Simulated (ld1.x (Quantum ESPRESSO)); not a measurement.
**An ultrasoft potential for Au: one input and its neighbour**

Two related inputs are run: the one described here, and one that differs from it in little. What comes out is then tested.

The numbers are computed with ld1.x (Quantum ESPRESSO) 7.5 (LDA (PZ), fully relativistic, spin-unpolarised reference atom).

## (1) Starting point

Typed settings, in words:

- element: gold (Au, Z = 79)
- type: ultrasoft
- frozen core: [Kr] 4d10 4f14 5s2
- valence charge: 17
- reference configuration: 5p6 5d10 6s1 6p0
- partial waves: 6s (bound): rcut 1.50, rcutus 2.00 bohr; 6s channel at 3.55 Ry: rcut 1.50, rcutus 2.00 bohr; 5p (bound): rcut 1.40, rcutus 1.60 bohr; 6p (bound, empty): rcut 1.40, rcutus 1.60 bohr; 5d (bound): rcut 1.70, rcutus 2.04 bohr; 5d channel at 2.95 Ry: rcut 1.70, rcutus 2.04 bohr
- local potential: all-electron potential smoothed inside 1.45 bohr (lloc = -1)
- core correction: not asked for
- augmentation charge: built from norm-conserving waves at rcut, not smoothed further

An earlier all-electron run gives the scale for the radii.

All-electron outer shells of the reference configuration (LDA (PZ), scalar-relativistic, ld1.x):

```json
{"shell": "5s", "level (eV)": "-108.78", "outermost node (bohr)": "0.48", "outermost maximum (bohr)": "0.84"}
{"shell": "4f", "level (eV)": "-81.59", "outermost node (bohr)": "–", "outermost maximum (bohr)": "0.37"}
{"shell": "5p", "level (eV)": "-60.06", "outermost node (bohr)": "0.52", "outermost maximum (bohr)": "0.96"}
{"shell": "5d", "level (eV)": "-7.12", "outermost node (bohr)": "0.56", "outermost maximum (bohr)": "1.21"}
{"shell": "6s", "level (eV)": "-6.09", "outermost node (bohr)": "1.11", "outermost maximum (bohr)": "2.32"}
{"shell": "6p", "level (eV)": "-0.89", "outermost node (bohr)": "1.32", "outermost maximum (bohr)": "3.51"}
```

## (2) Running these settings

The input, Au.in:

```
 &input
   title='Au', zed=79., rel=2, dft='PZ', iswitch=3,
   config='[Xe] 4f14 5d10 6s1 6p0', rel_dist='average',
   nld=5, rlderiv=2.20, eminld=-6.0, emaxld=5.0, deld=0.02
 /
 &inputp
   pseudotype=3, tm=.true., lloc=-1, rcloc=1.45,
   nlcc=.false.,
   file_pseudopw='Au.UPF', file_wfcaegen='ae.wfc', file_wfcncgen='nc.wfc', file_beta='beta', file_chi='chi', file_wfcusgen='us.wfc'
 /
6
6S  1  0   1.00   0.00  1.50  2.00  0.0
6S  1  0   0.00   3.55  1.50  2.00  0.0
5P  2  1   6.00   0.00  1.40  1.60  0.0
6P  3  1   0.00   0.00  1.40  1.60  0.0
5D  3  2  10.00   0.00  1.70  2.04  0.0
5D  3  2   0.00   2.95  1.70  2.04  0.0
 &test
   configts(1)='5p6 5d10 6s1 6p0'
 /
```

The run is started by

```bash
$ ld1.x < Au.in > Au.out
```

The output, Au.out (without the banner and most projector matrices):

```text
[... the first 179 lines are left out ...]
     [... the all-electron block is printed once more ...]


     Computing logarithmic derivative in   2.19640

       Warning: n=1, l=0 expected 0 nodes, found 1
       Setting wfc to zero for this iteration
       (This warning will only be printed once per wavefunction)

       Zero norm: self consistency problem; state:  5 (l=  0, j=0.5)
       Zero norm: self consistency problem; state:  5 (l=  0, j=0.5)
       Zero norm: self consistency problem; state:  5 (l=  0, j=0.5)

       Warning: n=2, l=1 expected 0 nodes, found 1
       Setting wfc to zero for this iteration
       (This warning will only be printed once per wavefunction)

       Zero norm: self consistency problem; state:  5 (l=  0, j=0.5)
       Zero norm: self consistency problem; state:  5 (l=  0, j=0.5)
       Zero norm: self consistency problem; state:  5 (l=  0, j=0.5)
       Zero norm: self consistency problem; state:  5 (l=  0, j=0.5)
       Zero norm: self consistency problem; state:  5 (l=  0, j=0.5)
       Zero norm: self consistency problem; state:  5 (l=  0, j=0.5)
       Zero norm: self consistency problem; state:  5 (l=  0, j=0.5)
       Zero norm: self consistency problem; state:  5 (l=  0, j=0.5)
       Zero norm: self consistency problem; state:  5 (l=  0, j=0.5)
       Zero norm: self consistency problem; state:  5 (l=  0, j=0.5)
       Zero norm: self consistency problem; state:  5 (l=  0, j=0.5)
       Zero norm: self consistency problem; state:  5 (l=  0, j=0.5)
       Zero norm: self consistency problem; state:  5 (l=  0, j=0.5)
       Zero norm: self consistency problem; state:  5 (l=  0, j=0.5)
       Zero norm: self consistency problem; state:  5 (l=  0, j=0.5)
       Zero norm: self consistency problem; state:  5 (l=  0, j=0.5)
       Zero norm: self consistency problem; state:  5 (l=  0, j=0.5)
       Zero norm: self consistency problem; state:  5 (l=  0, j=0.5)
       Zero norm: self consistency problem; state:  5 (l=  0, j=0.5)
       Zero norm: self consistency problem; state:  5 (l=  0, j=0.5)
       Zero norm: self consistency problem; state:  5 (l=  0, j=0.5)
       Zero norm: self consistency problem; state:  5 (l=  0, j=0.5)
       Zero norm: self consistency problem; state:  5 (l=  0, j=0.5)
       Zero norm: self consistency problem; state:  5 (l=  0, j=0.5)
       Zero norm: self consistency problem; state:  5 (l=  0, j=0.5)
       Zero norm: self consistency problem; state:  5 (l=  0, j=0.5)
       Zero norm: self consistency problem; state:  5 (l=  0, j=0.5)
       Zero norm: self consistency problem; state:  5 (l=  0, j=0.5)
       Zero norm: self consistency problem; state:  5 (l=  0, j=0.5)
       Zero norm: self consistency problem; state:  5 (l=  0, j=0.5)
       Zero norm: self consistency problem; state:  5 (l=  0, j=0.5)
       Zero norm: self consistency problem; state:  5 (l=  0, j=0.5)
       Zero norm: self consistency problem; state:  5 (l=  0, j=0.5)
       Zero norm: self consistency problem; state:  5 (l=  0, j=0.5)
       Zero norm: self consistency problem; state:  5 (l=  0, j=0.5)
       Zero norm: self consistency problem; state:  5 (l=  0, j=0.5)

 %%%%%%%%%%%%%%%%%%%%%%%%%%%%%%%%%%%%%%%%%%%%%%%%%%%%%%%%%%%%%%%%%%%%%%%%%%%%%%
     Error in routine run_pseudo (1):
     Errors in PS-KS equation
 %%%%%%%%%%%%%%%%%%%%%%%%%%%%%%%%%%%%%%%%%%%%%%%%%%%%%%%%%%%%%%%%%%%%%%%%%%%%%%

     stopping ...
```

Run time: 1.3 s. Hardware: 1 thread, shared host.

## (3) What went wrong

This one fails, with the message "run_pseudo: Errors in PS-KS equation". The reason: the pseudo-atom solver did not find the valence states with the expected number of nodes (a ghost state is one common cause; it was not tested here).

The neighbouring input differs in this: waves 5d (bound): rcut 1.70, rcutus 1.92 bohr; 5d channel at 2.95 Ry: rcut 1.70, rcutus 1.92 bohr.

## (4) The neighbouring input

Edit Au.in of step 2 so:

```diff
@@ -15,4 +15,4 @@
 6P  3  1   0.00   0.00  1.40  1.60  0.0
-5D  3  2  10.00   0.00  1.70  2.04  0.0
-5D  3  2   0.00   2.95  1.70  2.04  0.0
+5D  3  2  10.00   0.00  1.70  1.92  0.0
+5D  3  2   0.00   2.95  1.70  1.92  0.0
  &test
```

The run is started by

```bash
$ ld1.x < Au.in > Au.out
```

The output, Au.out (without the banner and most projector matrices):

```text
     Program LD1 v.7.5
 state nlj           5           2   1.5000000000000000       not converged
 state nlj           5           2   2.5000000000000000       not converged
 state nlj           5           1  0.50000000000000000       not converged
 state nlj           5           1   1.5000000000000000       not converged
 state nlj           4           3   2.5000000000000000       not converged
 state nlj           4           3   3.5000000000000000       not converged
 state nlj           5           2   1.5000000000000000       not converged
 state nlj           5           2   2.5000000000000000       not converged
 state nlj           6           0  0.50000000000000000       not converged
 state nlj           6           1  0.50000000000000000       not converged
 state nlj           6           1   1.5000000000000000       not converged
 classical turning point too close to mesh           6           1           1
 classical turning point too close to mesh           6           1          -2
     --------------------------- All-electron run ----------------------------

     Au
     dirac relativistic calculation

     atomic number is 79.00
     dft =PZ   lsd =0 sic =0 latt =0  beta=0.20 tr2=1.0E-14
     Exchange-correlation= PZ
                           (   1   1   0   0   0   0   0)
     mesh =1279 r(mesh) = 100.03820 a.u. xmin = -7.00 dx = 0.01250
     1 Ry =  13.60569312 eV, c = 137.03599908

     n l j   nl                  e(Ry)          e(Ha)          e(eV)
     Spin orbit split results
     1 0 0.5 1S 1( 2.00)     -5923.3921     -2961.6960    -80591.8551
     2 0 0.5 2S 1( 2.00)     -1044.3807      -522.1903    -14209.5229
     2 1 0.5 2P 1( 2.00)     -1001.6812      -500.8406    -13628.5674
     2 1 1.5 2P 1( 4.00)      -866.8888      -433.4444    -11794.6232
     3 0 0.5 3S 1( 2.00)      -246.4505      -123.2253     -3353.1302
     3 1 0.5 3P 1( 2.00)      -227.2349      -113.6174     -3091.6880
     3 1 1.5 3P 1( 4.00)      -197.4966       -98.7483     -2687.0778
     4 0 0.5 4S 1( 2.00)       -53.4415       -26.7207      -727.1080
     4 1 0.5 4P 1( 2.00)       -45.2524       -22.6262      -615.6899
     4 1 1.5 4P 1( 4.00)       -38.1023       -19.0511      -518.4077
     3 2 1.5 3D 1( 4.00)      -165.5274       -82.7637     -2252.1144
     3 2 2.5 3D 1( 6.00)      -159.1318       -79.5659     -2165.0982
     5 0 0.5 5S 1( 2.00)        -7.9758        -3.9879      -108.5157
     5 1 0.5 5P 1( 2.00)        -5.3104        -2.6552       -72.2510
     5 1 1.5 5P 1( 4.00)        -4.0845        -2.0422       -55.5720
     4 2 1.5 4D 1( 4.00)       -24.6891       -12.3446      -335.9129
     4 2 2.5 4D 1( 6.00)       -23.3577       -11.6789      -317.7980
     4 3 2.5 4F 1( 6.00)        -6.1362        -3.0681       -83.4877
     4 3 3.5 4F 1( 8.00)        -5.8558        -2.9279       -79.6722
     5 2 1.5 5D 1( 4.00)        -0.5942        -0.2971        -8.0847
     5 2 2.5 5D 1( 6.00)        -0.4812        -0.2406        -6.5471
     6 0 0.5 6S 1( 1.00)        -0.4488        -0.2244        -6.1064
     6 1 0.5 6P 1( 0.00)        -0.0977        -0.0489        -1.3297
     6 1 1.5 6P 1( 0.00)        -0.0559        -0.0279        -0.7605
     Averaged results
     1 0     1S 1( 2.00)     -5923.3921     -2961.6960    -80591.8551
     2 0     2S 1( 2.00)     -1044.3807      -522.1903    -14209.5229
     2 1     2P 1( 6.00)      -911.8196      -455.9098    -12405.9379
     3 0     3S 1( 2.00)      -246.4505      -123.2253     -3353.1302
     3 1     3P 1( 6.00)      -207.4093      -103.7047     -2821.9479
     4 0     4S 1( 2.00)       -53.4415       -26.7207      -727.1080
     4 1     4P 1( 6.00)       -40.4856       -20.2428      -550.8351
     3 2     3D 1(10.00)      -161.6900       -80.8450     -2199.9047
     5 0     5S 1( 2.00)        -7.9758        -3.9879      -108.5157
     5 1     5P 1( 6.00)        -4.4931        -2.2465       -61.1317
     4 2     4D 1(10.00)       -23.8903       -11.9451      -325.0440
     4 3     4F 1(14.00)        -5.9760        -2.9880       -81.3074
     5 2     5D 1(10.00)        -0.5264        -0.2632        -7.1622
     6 0     6S 1( 1.00)        -0.4488        -0.2244        -6.1064
     6 1     6P 1( 0.00)        -0.0698        -0.0349        -0.9503

     final scf error:  3.6E-15 reached in  36 iterations

     Etot =  -38075.090438 Ry,  -19037.545219 Ha, -518037.996136 eV

     Ekin =   43748.329882 Ry,   21874.164941 Ha,  595226.351013 eV
     Encl =  -95939.619006 Ry,  -47969.809503 Ha,-1305325.014533 eV
     Eh   =   14825.896804 Ry,    7412.948402 Ha,  201716.602185 eV
     Exc  =    -709.698118 Ry,    -354.849059 Ha,   -9655.934801 eV

     normalization and overlap integrals

     s(1S/1S) =  1.000000  <r> =   0.0169  <r2> =    0.0004  r(max) =   0.0104
     s(2S/2S) =  1.000000  <r> =   0.0705  <r2> =    0.0059  r(max) =   0.0604
     s(2P/2P) =  1.000000  <r> =   0.0580  <r2> =    0.0042  r(max) =   0.0447
     s(2P/2P) =  1.000000  <r> =   0.0665  <r2> =    0.0054  r(max) =   0.0520
     s(3S/3S) =  1.000000  <r> =   0.1834  <r2> =    0.0386  r(max) =   0.1704
     s(3P/3P) =  1.000000  <r> =   0.1737  <r2> =    0.0352  r(max) =   0.1581
     s(3P/3P) =  1.000000  <r> =   0.1894  <r2> =    0.0416  r(max) =   0.1726
     s(4S/4S) =  1.000000  <r> =   0.4071  <r2> =    0.1873  r(max) =   0.3841
     s(4P/4P) =  1.000000  <r> =   0.4095  <r2> =    0.1911  r(max) =   0.3793
     s(4P/4P) =  1.000000  <r> =   0.4438  <r2> =    0.2240  r(max) =   0.4140
     s(3D/3D) =  1.000000  <r> =   0.1649  <r2> =    0.0319  r(max) =   0.1361
     s(3D/3D) =  1.000000  <r> =   0.1697  <r2> =    0.0337  r(max) =   0.1395
     s(5S/5S) =  1.000000  <r> =   0.9267  <r2> =    0.9644  r(max) =   0.8441
     s(5P/5P) =  1.000000  <r> =   1.0023  <r2> =    1.1370  r(max) =   0.8986
     s(5P/5P) =  1.000000  <r> =   1.1031  <r2> =    1.3796  r(max) =   0.9807
     s(4D/4D) =  1.000000  <r> =   0.4521  <r2> =    0.2365  r(max) =   0.4038
     s(4D/4D) =  1.000000  <r> =   0.4634  <r2> =    0.2483  r(max) =   0.4140
     s(4F/4F) =  1.000000  <r> =   0.4953  <r2> =    0.2975  r(max) =   0.3746
     s(4F/4F) =  1.000000  <r> =   0.5023  <r2> =    0.3061  r(max) =   0.3793
     s(5D/5D) =  1.000000  <r> =   1.5724  <r2> =    2.9860  r(max) =   1.1979
     s(5D/5D) =  1.000000  <r> =   1.6593  <r2> =    3.3537  r(max) =   1.2282
     s(6S/6S) =  1.000000  <r> =   2.8369  <r2> =    9.2717  r(max) =   2.3234
     s(6P/6P) =  1.000000  <r> =   4.2036  <r2> =   21.2524  r(max) =   3.1363
     s(6P/6P) =  1.000000  <r> =   4.9977  <r2> =   30.3955  r(max) =   3.6897

     ------------------------ End of All-electron run ------------------------

     --------------------- Generating US pseudopotential ---------------------

      Generating local potential from pseudized AE potential:
      Matching radius rcloc =   1.4500

      Local pseudo, rcloc= 1.463 Estimated cut-off energy=    11.92 Ry

     Fully relativistic calculation: |psi|^2

     Wfc 6S LC norm =  0.99993996 SC norm =  0.00005656 missing  0.00000348

     Wfc 5P LC norm =  0.99949515 SC norm =  0.00050481 missing  0.00000005

     Wfc 5P LC norm =  0.99957637 SC norm =  0.00042333 missing  0.00000030

     Wfc 6P LC norm =  0.99997491 SC norm =  0.00002446 missing  0.00000063

     Wfc 6P LC norm =  0.99998284 SC norm =  0.00001389 missing  0.00000327

     Wfc 5D LC norm =  0.99978055 SC norm =  0.00021941 missing  0.00000004

     Wfc 5D LC norm =  0.99980057 SC norm =  0.00019486 missing  0.00000456

      Wfc   6S  rcut= 1.500  Using Troullier-Martins method
      Wfc-us  6S rcutus= 2.025  Estimated cut-off energy=    10.25 Ry

      Wfc   6S  rcut= 1.500  Using Troullier-Martins method
      Wfc-us  6S rcutus= 2.025  Estimated cut-off energy=    16.39 Ry

      Wfc   5P  rcut= 1.392  Using Troullier-Martins method
      Wfc-us  5P rcutus= 1.617  Estimated cut-off energy=    33.07 Ry

      Wfc   5P  rcut= 1.392  Using Troullier-Martins method
      Wfc-us  5P rcutus= 1.617  Estimated cut-off energy=    32.39 Ry

      Wfc   6P  rcut= 1.392  Using Troullier-Martins method
      Wfc-us  6P rcutus= 1.617  Estimated cut-off energy=    61.00 Ry

      Wfc   6P  rcut= 1.392  Using Troullier-Martins method
      Wfc-us  6P rcutus= 1.617  Estimated cut-off energy=    57.91 Ry

      Wfc   5D  rcut= 1.700  Using Troullier-Martins method
      Wfc-us  5D rcutus= 1.926  Estimated cut-off energy=    31.48 Ry

      Wfc   5D  rcut= 1.700  Using Troullier-Martins method
      Wfc-us  5D rcutus= 1.926  Estimated cut-off energy=    31.31 Ry

      Wfc   5D  rcut= 1.700  Using Troullier-Martins method
      Wfc-us  5D rcutus= 1.926  Estimated cut-off energy=    56.96 Ry

      Wfc   5D  rcut= 1.700  Using Troullier-Martins method
      Wfc-us  5D rcutus= 1.926  Estimated cut-off energy=    56.24 Ry

     ------------------- End of pseudopotential generation -------------------

 state nlj           5           2   1.5000000000000000       not converged
 state nlj           5           2   2.5000000000000000       not converged
 state nlj           5           1  0.50000000000000000       not converged
 state nlj           5           1   1.5000000000000000       not converged
 state nlj           4           3   2.5000000000000000       not converged
 state nlj           4           3   3.5000000000000000       not converged
 state nlj           5           2   1.5000000000000000       not converged
 state nlj           5           2   2.5000000000000000       not converged
 state nlj           6           0  0.50000000000000000       not converged
 state nlj           6           1  0.50000000000000000       not converged
 state nlj           6           1   1.5000000000000000       not converged
 classical turning point too close to mesh           6           1           1
 classical turning point too close to mesh           6           1          -2
     [... the all-electron block is printed once more ...]


     Computing logarithmic derivative in   2.19640

       Warning: n=3, l=1 expected 1 nodes, found 0
       Setting wfc to zero for this iteration
       (This warning will only be printed once per wavefunction)

       Zero norm: self consistency problem; state:  6 (l=  1, j=0.5)
     Computing logarithmic derivative in   2.19640
     Computing the partial wave expansion
     R is outside the sphere for l=    0 j= 0.50
     R is outside the sphere for l=    0 j= 0.50
     R is outside the sphere for l=    1 j= 0.50
     R is outside the sphere for l=    1 j= 0.50
     R is outside the sphere for l=    1 j= 1.50
     R is outside the sphere for l=    1 j= 1.50
     R is outside the sphere for l=    2 j= 1.50
     R is outside the sphere for l=    2 j= 1.50
     R is outside the sphere for l=    2 j= 2.50
     R is outside the sphere for l=    2 j= 2.50

     ---------------------- Testing the pseudopotential ----------------------

     Au
     dirac relativistic calculation

     atomic number is 79.00   valence charge is 17.00
     dft =PZ   lsd =0 sic =0 latt =0  beta=0.20 tr2=1.0E-14
     mesh =1279 r(mesh) = 100.03820 xmin = -7.00 dx = 0.01250

     n l  j  nl             e AE (Ry)       e PS (Ry)    De AE-PS (Ry)
     2 1 0.5 5P   1( 2.00)       -5.31035       -5.31035       -0.00000
     2 1 1.5 5P   1( 4.00)       -4.08447       -4.08447        0.00000
     3 2 1.5 5D   1( 4.00)       -0.59421       -0.59422        0.00000
     3 2 2.5 5D   1( 6.00)       -0.48120       -0.48121        0.00000
     1 0 0.5 6S   1( 1.00)       -0.44881       -0.44882        0.00000
     3 1 0.5 6P   1( 0.00)       -0.09773       -0.09773        0.00000
     3 1 1.5 6P   1( 0.00)       -0.05590       -0.02730       -0.02860  !

     eps = 1.1E-15  iter =  4

     Etot =  -38075.090438 Ry,  -19037.545219 Ha, -518037.996136 eV
     Etotps =  -204.467193 Ry,    -102.233596 Ha,   -2781.917877 eV

     Ekin =      68.117888 Ry,      34.058944 Ha,     926.791077 eV
     Encl =    -452.561297 Ry,    -226.280648 Ha,   -6157.410124 eV
     Ehrt =     178.253942 Ry,      89.126971 Ha,    2425.268430 eV
     Ecxc =     -20.696143 Ry,     -10.348071 Ha,    -281.585369 eV
     Epseu=      22.418417 Ry,      11.209209 Ha,     305.018108 eV

     ---------------------- End of pseudopotential test ----------------------
```

Wall time 2.6 s (1 thread, shared host). This counts the later configuration tests of the new file too.

(Continued in part 2 of 2.)
